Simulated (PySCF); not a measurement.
# C2H5B2N: NMR shifts at several levels of theory, part 2 of 2

PySCF 2.14.0. Atoms count from 0. Earlier steps stand in the parts before.

### Step 9. Shielding tensors: LC-wPBE/pcSseg-2

The job: settings as JSON, then the geometry in Å.

```
{"job": {"kind": "nmr", "xc": "LC-wPBE", "basis": "pcSseg-2", "pop": false}, "charge": 0, "multiplicity": 1}
C      2.745008    -0.303312     0.426170
C      1.712808     0.054481    -0.121887
B      0.415360     0.489761    -0.766309
B     -1.060886    -0.264163    -0.435276
N     -1.931250     0.050231     0.603522
H      3.656588    -0.612769     0.906402
H      0.482465     1.377798    -1.592422
H     -1.404830    -1.157698    -1.190423
H     -2.814216    -0.424022     0.743320
H     -1.751527     0.768478     1.292846
```

Level: GIAO LC-wPBE/pcSseg-2 NMR shielding, non-relativistic, gas phase.

Output:

```text
coarse grid: 8512 points
cycle   1  E = -183.4969654728  dE =  5.048e-01  |g| = 3.800e-01  |ddm| = 2.163e+00
cycle   2  E = -183.5257753281  dE = -2.881e-02  |g| = 2.662e-01  |ddm| = 4.945e-01
cycle   3  E = -183.5397538476  dE = -1.398e-02  |g| = 7.190e-02  |ddm| = 2.126e-01
cycle   4  E = -183.5409964365  dE = -1.243e-03  |g| = 3.115e-02  |ddm| = 9.072e-02
cycle   5  E = -183.5412340883  dE = -2.377e-04  |g| = 9.171e-03  |ddm| = 3.633e-02
cycle   6  E = -183.5412557504  dE = -2.166e-05  |g| = 2.288e-03  |ddm| = 8.882e-03
cycle   7  E = -183.5412579666  dE = -2.216e-06  |g| = 6.019e-04  |ddm| = 4.763e-03
final grid: 82688 points
cycle   8  E = -183.5487265184  dE = -8.735e-05  |g| = 5.027e-03  |ddm| = 6.114e-02
cycle   9  E = -183.5487282253  dE = -1.707e-06  |g| = 4.389e-03  |ddm| = 5.590e-03
cycle  10  E = -183.5487317876  dE = -3.562e-06  |g| = 3.868e-04  |ddm| = 2.127e-03
cycle  11  E = -183.5487318455  dE = -5.788e-08  |g| = 1.606e-04  |ddm| = 8.569e-04
cycle  12  E = -183.5487318575  dE = -1.201e-08  |g| = 5.410e-05  |ddm| = 2.407e-04
cycle  13  E = -183.5487318666  dE = -9.049e-09  |g| = 3.868e-05  |ddm| = 1.189e-04
cycle  14  E = -183.5487318677  dE = -1.114e-09  |g| = 1.593e-05  |ddm| = 6.820e-05
cycle  15  E = -183.5487318680  dE = -3.141e-10  |g| = 6.010e-06  |ddm| = 3.240e-05
converged SCF energy = -183.5487318680

GIAO shielding tensors (ppm)
atom      isotropic    diamagn.    paramagn.     s11        s22        s33       span
  0 C       24.860     265.190    -240.331     -7.262     21.737     60.104     67.365
  1 C       94.409     261.746    -167.337    -29.041    -18.149    330.416    359.457
  2 B        1.138     194.372    -193.234   -130.144     -6.069    139.627    269.771
  3 B       45.579     192.320    -146.740    -12.312     29.148    119.902    132.215
  4 N      156.384     315.380    -158.995     52.531    179.805    236.817    184.285
  5 H       25.044      31.910      -6.866     24.393     24.627     26.112      1.719
  6 H       23.143      27.987      -4.845     15.704     26.403     27.321     11.617
  7 H       25.681      29.029      -3.349     22.955     26.151     27.936      4.981
  8 H       27.057      29.454      -2.398     23.315     23.921     33.934     10.618
  9 H       27.399      32.024      -4.625     23.795     25.374     33.027      9.232
```

Wall time 59 s (1 thread of Arm Neoverse V1, shared host); peak memory 0.91 GiB.

In short: δ C0 163.4, C1 93.9, B2 97.8, B3 53.4, H6 8.17, H5 6.27 ppm.

### Step 10. Nuclear shieldings: PBE0/6-31G

The job, as its differences from that of step 9:

```diff
@@ -1,2 +1,2 @@
-{"job": {"kind": "nmr", "xc": "LC-wPBE", "basis": "pcSseg-2", "pop": false}, "charge": 0, "multiplicity": 1}
+{"job": {"kind": "nmr", "xc": "PBE0", "basis": "6-31G", "pop": true}, "charge": 0, "multiplicity": 1}
 C      2.745008    -0.303312     0.426170
```

Level: GIAO PBE0/6-31G NMR shielding, non-relativistic, gas phase.

Output:

```text
coarse grid: 8512 points
cycle   1  E = -183.3410869911  dE =  3.886e-01  |g| = 3.731e-01  |ddm| = 3.024e+00
cycle   2  E = -183.3261140863  dE =  1.497e-02  |g| = 4.607e-01  |ddm| = 8.125e-01
cycle   3  E = -183.3743491693  dE = -4.824e-02  |g| = 1.628e-01  |ddm| = 5.228e-01
cycle   4  E = -183.3811072444  dE = -6.758e-03  |g| = 3.874e-02  |ddm| = 1.616e-01
cycle   5  E = -183.3814571575  dE = -3.499e-04  |g| = 1.351e-02  |ddm| = 4.506e-02
cycle   6  E = -183.3815069209  dE = -4.976e-05  |g| = 1.441e-03  |ddm| = 1.311e-02
cycle   7  E = -183.3815076763  dE = -7.554e-07  |g| = 4.623e-04  |ddm| = 2.770e-03
final grid: 82688 points
cycle   8  E = -183.3445413113  dE = -1.233e-05  |g| = 6.021e-03  |ddm| = 1.587e-02
cycle   9  E = -183.3445374848  dE =  3.826e-06  |g| = 7.544e-03  |ddm| = 1.126e-02
cycle  10  E = -183.3445504416  dE = -1.296e-05  |g| = 1.148e-03  |ddm| = 5.934e-03
cycle  11  E = -183.3445507869  dE = -3.453e-07  |g| = 4.208e-04  |ddm| = 1.432e-03
cycle  12  E = -183.3445508317  dE = -4.487e-08  |g| = 6.565e-05  |ddm| = 3.824e-04
cycle  13  E = -183.3445508327  dE = -9.925e-10  |g| = 2.381e-05  |ddm| = 8.628e-05
converged SCF energy = -183.3445508327

GIAO shielding tensors (ppm)
atom      isotropic    diamagn.    paramagn.     s11        s22        s33       span
  0 C       53.971     277.469    -223.497     32.692     57.683     71.538     38.846
  1 C      109.852     256.673    -146.820     10.949     17.498    301.110    290.161
  2 B       31.020     198.399    -167.379    -82.275     28.921    146.414    228.689
  3 B       71.596     195.815    -124.219     21.624     60.344    132.818    111.194
  4 N      165.488     321.598    -156.110     71.220    186.045    239.200    167.980
  5 H       25.922      29.572      -3.650     25.061     25.970     26.734      1.672
  6 H       23.536      28.490      -4.954     16.482     25.771     28.356     11.874
  7 H       26.227      29.558      -3.331     23.907     26.145     28.629      4.722
  8 H       28.522      29.464      -0.942     24.616     25.282     35.669     11.053
  9 H       28.888      31.446      -2.558     25.331     26.663     34.670      9.339
```

Wall time 3.8 s (1 thread of Arm Neoverse V1, shared host); peak memory 0.42 GiB.

This run: δ C0 145.6, C1 89.7, B2 82.1, B3 41.6, H6 9.08, H5 6.69 ppm.

### Step 11. Nuclear shieldings: PBE0/STO-3G

The job, as its differences from that of step 10:

```diff
@@ -1,2 +1,2 @@
-{"job": {"kind": "nmr", "xc": "PBE0", "basis": "6-31G", "pop": true}, "charge": 0, "multiplicity": 1}
+{"job": {"kind": "nmr", "xc": "PBE0", "basis": "STO-3G", "pop": true}, "charge": 0, "multiplicity": 1}
 C      2.745008    -0.303312     0.426170
```

With the program's defaults for keys left out, this is: GIAO PBE0/STO-3G NMR shielding, non-relativistic, gas phase.

Output:

```text
coarse grid: 8512 points
cycle   1  E = -181.0752614245  dE =  4.352e-01  |g| = 3.198e-01  |ddm| = 4.142e+00
cycle   2  E = -181.0558801202  dE =  1.938e-02  |g| = 4.357e-01  |ddm| = 8.352e-01
cycle   3  E = -181.1035202876  dE = -4.764e-02  |g| = 1.456e-01  |ddm| = 5.415e-01
cycle   4  E = -181.1090209417  dE = -5.501e-03  |g| = 4.308e-02  |ddm| = 1.779e-01
cycle   5  E = -181.1095833760  dE = -5.624e-04  |g| = 5.746e-03  |ddm| = 5.390e-02
cycle   6  E = -181.1095948894  dE = -1.151e-05  |g| = 9.480e-04  |ddm| = 9.281e-03
cycle   7  E = -181.1095952554  dE = -3.660e-07  |g| = 1.843e-04  |ddm| = 1.720e-03
final grid: 82688 points
cycle   8  E = -181.1006862583  dE = -8.038e-06  |g| = 2.259e-03  |ddm| = 1.117e-02
cycle   9  E = -181.1006869797  dE = -7.214e-07  |g| = 1.892e-03  |ddm| = 5.474e-03
cycle  10  E = -181.1006880089  dE = -1.029e-06  |g| = 4.098e-04  |ddm| = 2.629e-03
cycle  11  E = -181.1006880629  dE = -5.396e-08  |g| = 1.198e-04  |ddm| = 6.007e-04
cycle  12  E = -181.1006880664  dE = -3.525e-09  |g| = 4.349e-05  |ddm| = 1.470e-04
cycle  13  E = -181.1006880670  dE = -5.408e-10  |g| = 5.638e-06  |ddm| = 4.991e-05
converged SCF energy = -181.1006880670

GIAO shielding tensors (ppm)
atom      isotropic    diamagn.    paramagn.     s11        s22        s33       span
  0 C      105.697     264.693    -158.996     92.325    107.200    117.566     25.241
  1 C      161.165     263.917    -102.752     89.493     93.433    300.568    211.075
  2 B       37.829     196.175    -158.346    -80.327     32.126    161.687    242.013
  3 B       80.932     197.722    -116.790     29.179     67.029    146.588    117.409
  4 N      235.282     311.085     -75.804    168.634    248.650    288.562    119.928
  5 H       26.137      30.504      -4.367     25.272     25.356     27.782      2.510
  6 H       24.714      29.592      -4.878     18.011     27.238     28.894     10.883
  7 H       27.518      30.869      -3.351     25.457     28.017     29.079      3.622
  8 H       28.311      28.718      -0.407     24.303     24.909     35.720     11.418
  9 H       28.645      30.400      -1.756     24.720     26.636     34.578      9.859
```

Wall time 1.9 s (1 thread of Arm Neoverse V1, shared host); peak memory 0.42 GiB.

This run: δ C0 129.0, C1 73.5, B2 90.9, B3 47.8, H6 7.89, H5 6.47 ppm.

### Step 12. Side by side: NMR shifts

Shifts (ppm) of some atoms, chosen among heavy atoms and hydrogens apart, with basis size and wall time:

```
               run     C0    C1    H6    H7    B2    B3     N4  functions   time
     PBE0/pcSseg-2  159.4  99.1  8.17  5.63  91.2  50.9  112.8        250   36 s
 mPW1PW91/pcSseg-2  158.4  98.7  8.09  5.59  90.2  50.7  111.8        250   36 s
     WP04/pcSseg-2  143.0  94.0  6.96  4.86  82.7  49.8   99.0        250   38 s
    B97-2/pcSseg-2  152.3  96.8  7.93  5.50  85.5  48.7  107.7        250   35 s
BHandHLYP/pcSseg-2  157.4  90.9  7.65  5.32  88.9  52.2  104.9        250   34 s
CAM-B3LYP/pcSseg-2  159.5  95.9  7.98  5.51  94.3  52.9  111.3        250   53 s
  wB97X-D/pcSseg-2  156.7  95.0  7.86  5.51  86.8  49.8  107.8        250   49 s
  LC-wPBE/pcSseg-2  163.4  93.9  8.17  5.64  97.8  53.4  107.7        250   59 s
        PBE0/6-31G  145.6  89.7  9.08  6.38  82.1  41.6   95.2         55  3.8 s
       PBE0/STO-3G  129.0  73.5  7.89  5.09  90.9  47.8   59.4         30  1.9 s
```

### Step 13. What came out

This closing draws on all 2 parts.

| quantity | value |
| --- | --- |
| ¹³C shifts against TMS (PBE0/pcSseg-2) | 159.4, 99.1 ppm |
| ¹H shifts against TMS (PBE0/pcSseg-2, means over atoms taken as alike) | 8.17, 6.56, 5.63, 4.15 ppm |
| ¹¹B shifts against BF3·OEt2 (PBE0/pcSseg-2) | 91.2, 50.9 ppm |
| ¹⁵N shifts against NH3 (PBE0/pcSseg-2) | 112.8 ppm |
| range of the shift of C0 (minimal bases aside) | 143.0 to 163.4 ppm |
| property runs in this session | 10, of which 0 failed and 1 gave unsound results |

In words: Single values in the summary come from the first sound run of each kind (PBE0/pcSseg-2), which need not be the best level. At PBE0/pcSseg-2: The largest span, 329 ppm, is at C1, where the paramagnetic term is -178 ppm. Leaving out the minimal-basis runs, which are unusable for shieldings: Across the 9 runs the shift of C0 moves most, between 143.0 (WP04/pcSseg-2) and 163.4 ppm (LC-wPBE/pcSseg-2). Most of that comes from the computed reference, not from the atom's own shielding.
